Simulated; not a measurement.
**Si (diamond type): how the settings move a single-point run**

Aim: see which settings change the result for Si (diamond type), by how much, and at what cost.

Program: an electronic-structure code. Level of theory: reference: DFT, PBEsol, PAW with the program's default frozen-core files, scalar-relativistic. These are calculated values, not measurements.

## Step 1: The system as given

Symmetry: Fd-3m, No. 227, cubic system. The conventional cell has a = 5.434 Å, b = 5.434 Å, c = 5.434 Å, α = 90.00°, β = 90.00°, γ = 90.00°. Si (site symmetry -43m) is surrounded by 4 Si at 2.35 Å.

As a file:

```cif
data_structure
_symmetry_space_group_name_H-M 'Fd-3m:1'
_symmetry_Int_Tables_number 227
_cell_length_a 5.4340
_cell_length_b 5.4340
_cell_length_c 5.4340
_cell_angle_alpha 90.000
_cell_angle_beta 90.000
_cell_angle_gamma 90.000
_cell_volume 160.46
loop_
_atom_site_label
_atom_site_type_symbol
_atom_site_symmetry_multiplicity
_atom_site_Wyckoff_symbol
_atom_site_fract_x
_atom_site_fract_y
_atom_site_fract_z
_atom_site_occupancy
Si1 Si 8 a 0.00000 0.50000 0.50000 1
```

## Step 2: Reference

input.yaml

```yaml
crystal:
  lattice:
    - [-2.7169994313, 2.7169994313, 0.0]
    - [0.0, 0.0, 5.4339988627]
    - [2.7169994313, 2.7169994313, 0.0]
  atoms:
    - { symbol: Si, position: [0.5, 0.375, 0.25] }
    - { symbol: Si, position: [0.0, 0.875, 0.75] }
    - { symbol: Si, position: [0.0, 0.125, 0.25] }
    - { symbol: Si, position: [0.5, 0.625, 0.75] }
kpoints:
  mp_grid: { grid: [7, 5, 7] }
scf:
  occupations: { method: fermi_dirac, width: 0.02 }
hamiltonian:
  xc: pbesol
  pseudopotentials: { kind: paw }
output:
  forces: true
  stress: true
  eigenvalues: true
  write_density: true
  write_potential: true
  elf: true
  volumetric_format: npy
```

On the command line:

```
> dft run input.yaml --threads 1 --pin off --max-ram 3584MiB --backend cpu --events-out ev --progress --plain --runs-dir out
```

Excerpt of the output:

```text
[...]
Basis set: ecut = 420 eV, 1539 PW (Γ), exchange–correlation on 54×80×54 points (8 copies of the dense FFT grid, shifted against one another)
[...]
k-points: 30 of 245
[...]
SCF iter   1: F=—  HF=-2485.964088 eV  |F-HF|=—  |Δ(HF+E_count)|=         —  Δρ=2.81e-3  dr2=7.09e-3  ethr=1.77e-3  ⟨swp⟩=6.4  Hψ=2608  notcnv=0
preconditioner: auto → none  [insulator: Δε(μ)=0.442 eV  Ē_g=7.852 eV  σ=0.020 eV  W_gap=1.00  n_scr=14 (ndim 8)  ℏωp=16.6 eV  f_vac=0.000  D(μ)=0.00/eV (n_scr^D=0)  ε∞_Penn≈5.5]
SCF iter   2: F=—  HF=-2485.963261 eV  |F-HF|=—  |Δ(HF+E_count)|=   8.27e-4  Δρ=1.10e-3  dr2=9.15e-4  ethr=4.43e-5  ⟨swp⟩=2.6  Hψ=887  notcnv=0
[...]
SCF iter   5: F=-2485.963199 eV  HF=-2485.963199 eV  |F-HF|=1.71e-9  |Δ(HF+E_count)|=   2.34e-9  Δρ=3.08e-6  dr2=4.05e-9  ethr=6.06e-10  ⟨swp⟩=2.2  Hψ=596  notcnv=0
SCF iter   6: F=-2485.963199 eV  HF=-2485.963199 eV  |F-HF|=5.91e-12  |Δ(HF+E_count)|=   2.04e-9  Δρ=1.78e-7  dr2=1.98e-11  ethr=2.53e-11  ⟨swp⟩=4.8  Hψ=1871  notcnv=0
[...]
SCF converged after 6 iterations
Free energy (F): -2485.963199 eV
[...]
E sigma→0 (E₀):  -2485.963198 eV
[...]
Fermi energy:    6.390512 eV
[...]
  P = ⅓ Tr σ = -0.0075 GPa (-0.075 kbar)
[...]
```

Run time: 2.5 s. Hardware: 1 thread of Arm Neoverse V1, shared host; peak memory 0.31 GiB.

## Step 3: Changing settings: chi_scale 0.1, xc r2scan, ecutwfc 25.7 Ry

input.yaml: that of step 2 with these lines changed.

```diff
@@ -14,4 +14,5 @@
   occupations: { method: fermi_dirac, width: 0.02 }
+  initial_density: { chi_scale: 0.1 }
 hamiltonian:
-  xc: pbesol
+  xc: r2scan
   pseudopotentials: { kind: paw }
@@ -21,5 +22,3 @@
   eigenvalues: true
-  write_density: true
-  write_potential: true
-  elf: true
-  volumetric_format: npy
+basis:
+  ecutwfc: "25.7 Ry"
```

On the command line:

```
> dft run input.yaml --threads 1 --pin off --max-ram 3584MiB --backend cpu --events-out ev --progress --plain --runs-dir out
```

Log:

```text
Warning: basis.ecutwfc = 349.6663132609458 eV is below the records' recommended 500 eV, and the density's cutoff is lower with it unless basis.ecutrho_ratio is high enough to keep the records' density cutoff: compare with a run at a higher cutoff
Engine: dft
Pseudopotentials: kind: paw
Pseudopotential: Si, paw, valence charge 4, recommended cutoff 500 eV (meta_gga)
Functional definition: r2SCAN
  parameter k0 = 0.174
  parameter k1 = 0.065
  parameter a1 = 4.9479
  exchange = r2scan_x(k0 = k0, k1 = k1, a1 = a1)
  correlation = r2scan_c
Crystal: 4 atoms, lattice volume = 80.228 Å³
Basis set: ecut = 349.6663132609458 eV, 1197 PW (Γ), exchange–correlation on 96×144×96 points (64 copies of the dense FFT grid, shifted against one another)
Bands: 12, of which v1, the nominal top of the filled ones, is band 8 counted from 1 (7 counted from 0)
Symmetry: 32 space group operations
Space group: Fd-3m (ITA 227), of the structure as read, at distance tolerance 4.3e-5 Å
k-points: 30 of 245
Non-local potential: Si, projectors of the file, l = 0: 2, l = 1: 2, l = 2: 2
PAW form: soft (Blöchl's): semilocal exchange-correlation on the pseudo side does not see the compensation charge
PAW frozen core: Si, regenerated for the run's functional (the file was generated under x = pbe(κ = 0.804, μ = 0.2195149727645171), c = pbe(β = 0.06672455060314922))
PAW one-centre angular grid: Si, 302 points (default); XC on 160 Gauss nodes
Initial density: superposition of atomic densities (chi_scale 0.1, normalization cell)
Initial wavefunctions: pseudopotential atomic-orbital guess
Functional: x = r2scan, c = r2scan; τ floored in thin density (d = 2e-4 eV/Å³)
SCF iter   1: F=—  HF=-2556.171697 eV  |F-HF|=—  |Δ(HF+E_count)|=         —  Δρ=4.59e-2  dr2=1.47e0  dr2_τ=2.83e-2  ethr=3.10e-3  ⟨swp⟩=6.6  Hψ=2572  notcnv=0
preconditioner: auto → none  [insulator: Δε(μ)=0.925 eV  Ē_g=8.559 eV  σ=0.020 eV  W_gap=1.00  n_scr=14 (ndim 8)  ℏωp=16.6 eV  f_vac=0.000  D(μ)=0.00/eV (n_scr^D=0)  ε∞_Penn≈4.8]
SCF iter   2: F=—  HF=-2556.193392 eV  |F-HF|=—  |Δ(HF+E_count)|=   2.17e-2  Δρ=2.22e-2  dr2=3.00e-1  dr2_τ=9.50e-4  ethr=3.10e-3  ⟨swp⟩=3.0  Hψ=947  notcnv=0
SCF iter   3: F=—  HF=-2556.235445 eV  |F-HF|=—  |Δ(HF+E_count)|=   4.21e-2  Δρ=1.61e-3  dr2=1.26e-3  dr2_τ=1.14e-5  ethr=1.87e-3  ⟨swp⟩=2.0  Hψ=480  notcnv=0
SCF iter   4: F=—  HF=-2556.236264 eV  |F-HF|=—  |Δ(HF+E_count)|=   8.19e-4  Δρ=1.90e-4  dr2=1.60e-5  dr2_τ=3.83e-7  ethr=7.87e-6  ⟨swp⟩=2.1  Hψ=648  notcnv=0
SCF iter   5: F=—  HF=-2556.236274 eV  |F-HF|=—  |Δ(HF+E_count)|=   9.68e-6  Δρ=2.65e-5  dr2=6.85e-7  dr2_τ=2.03e-8  ethr=1.00e-7  ⟨swp⟩=2.0  Hψ=600  notcnv=0
SCF iter   6: F=-2556.236274 eV  HF=-2556.236274 eV  |F-HF|=8.31e-10  |Δ(HF+E_count)|=   1.48e-7  Δρ=2.28e-6  dr2=5.80e-9  dr2_τ=4.59e-11  ethr=6.25e-10  ⟨swp⟩=5.8  Hψ=1850  notcnv=0
SCF 1 converged in 6 iterations: F = -2556.236274 eV  dr2 = 5.80e-9
SCF converged after 6 iterations
Free energy (F): -2556.236274 eV
Harris-Foulkes:  -2556.236274 eV  (|F-HF|=8.31e-10)
Internal energy: -2556.236274 eV  (E = F + TS)
E sigma→0 (E₀):  -2556.236274 eV
Fermi energy:    6.512224 eV
--- Per-component energies (eV) ---
  E_band       = 13.547405
  E_kinetic    = 161.951908
  E_local      = -106.849427  (includes V_loc(G=0)·N_el)
  E_nonlocal   = 100.176530
  E_hartree    = 29.847817
  E_xc         = -206.192060
  E_vxc        = -199.201478  (∫ρ·V_xc dr)
  E_paw        = -2078.079225  (= ΣΔE_a)
  E_vpaw       = -10.018284  (= ΣTr[D̂ρ^β])
  E_aug_tail   = 0.000067  (compensation charges beyond the density's cutoff)
  E_vtau       = 7.793114  (kinetic-family band-sum trace: ∫τ·v_τ [+ j·A + Jᵃ·Aᵃ] dr)
  E_ewald      = -456.786151
  E_core_change = -0.305732  (= ΣΔE_core)
  E_smearing   = -0.000000  (= −TS)
  E_closure    = 0.000000  (closes the sum)
  Σ components = -2556.236274   (vs F -2556.236274, Δ=0.00e0)
--- Forces (eV/Å), atoms counted from 1 ---
  atom   1  Si    -0.00000000    -0.00000000     0.00000000
  atom   2  Si     0.00000000    -0.00000000    -0.00000000
  atom   3  Si    -0.00000000     0.00000000     0.00000000
  atom   4  Si    -0.00000000     0.00000000    -0.00000000
  max |Σ_I F_I| component: 8.33e-17 eV/Å
--- Stress (GPa, compression-positive) ---
        0.610073       0.000000      -0.000000
        0.000000       0.610073      -0.000000
       -0.000000      -0.000000       0.506547
  P = ⅓ Tr σ = 0.5756 GPa (5.756 kbar)
--- Band table (eV; the first three rows and the last of 30) ---
  k-point 0: bands = ["-6.3863", "-2.0230", "-2.0230", "3.1260", "3.1260", "6.1371", "6.1371", "6.1375", "7.0459", "7.0459", "8.8785", "8.8785"]
  k-point 1: bands = ["-6.1991", "-2.1251", "-1.8197", "2.2982", "3.2753", "4.8377", "5.4420", "6.0466", "7.2163", "8.5158", "9.0735", "9.2356"]
  k-point 2: bands = ["-5.6475", "-2.6495", "-1.2119", "1.5535", "2.8984", "3.7073", "4.0856", "5.7134", "7.7099", "9.5089", "9.6572", "9.9893"]
  k-point 29: bands = ["-2.7341", "-2.4087", "-1.3720", "-1.0241", "1.7092", "1.9854", "2.7126", "2.9514", "8.8508", "9.8000", "10.0994", "11.1091"]
```

Wall time 3.1 s (1 thread of Arm Neoverse V1, shared host); peak memory 0.36 GiB.

A change of functional puts the total energy on another scale; the pressure goes from 0.0 to 0.6 GPa and the gap on the mesh goes from 0.46 to 0.76 eV. The cutoff changed too. The cutoff is under what these potentials recommend, as the log warns, so basis error is mixed in.

## Step 4: Comparison

```csv
run,ending,energy change,pressure (GPa),gap (eV),force (eV/Å),cycles,time
reference,converged,-,0.0,0.46,0.00,6,2.5 s
"1: chi_scale 0.1, xc r2scan, ecutwfc 25.7 Ry",converged,not comparable,0.6,0.76,0.00,6,3.1 s
```

Times don't compare one to one where runs were asked for different outputs or read a saved state (see the inputs); cycles may leave out searches for a lower state.

Residual by cycle in the longest SCF loop of each run; runs are numbered as in the table. The quantity is the density residual dr2, in eV.

```csv
cycle,reference,run 1
1,0.00709,1.47
2,9.2e-4,0.3
3,1.3e-5,0.00126
4,9.7e-8,1.6e-5
5,4.0e-9,6.9e-7
6,2.0e-11,5.8e-9
```

Total energies don't compare across a change of functional; the pressure goes from 0.0 to 0.6 GPa and the gap on the mesh goes from 0.46 to 0.76 eV. The cutoff changed too. The cutoff is under what these potentials recommend, as the log warns, so basis error is mixed in. Run 1 ran under the cutoff that the potentials recommend, as the log warns, so basis error is mixed into its values.

These are semilocal Kohn-Sham gaps, which aren't the measured quantity. Such gaps usually fall short of the measured ones.
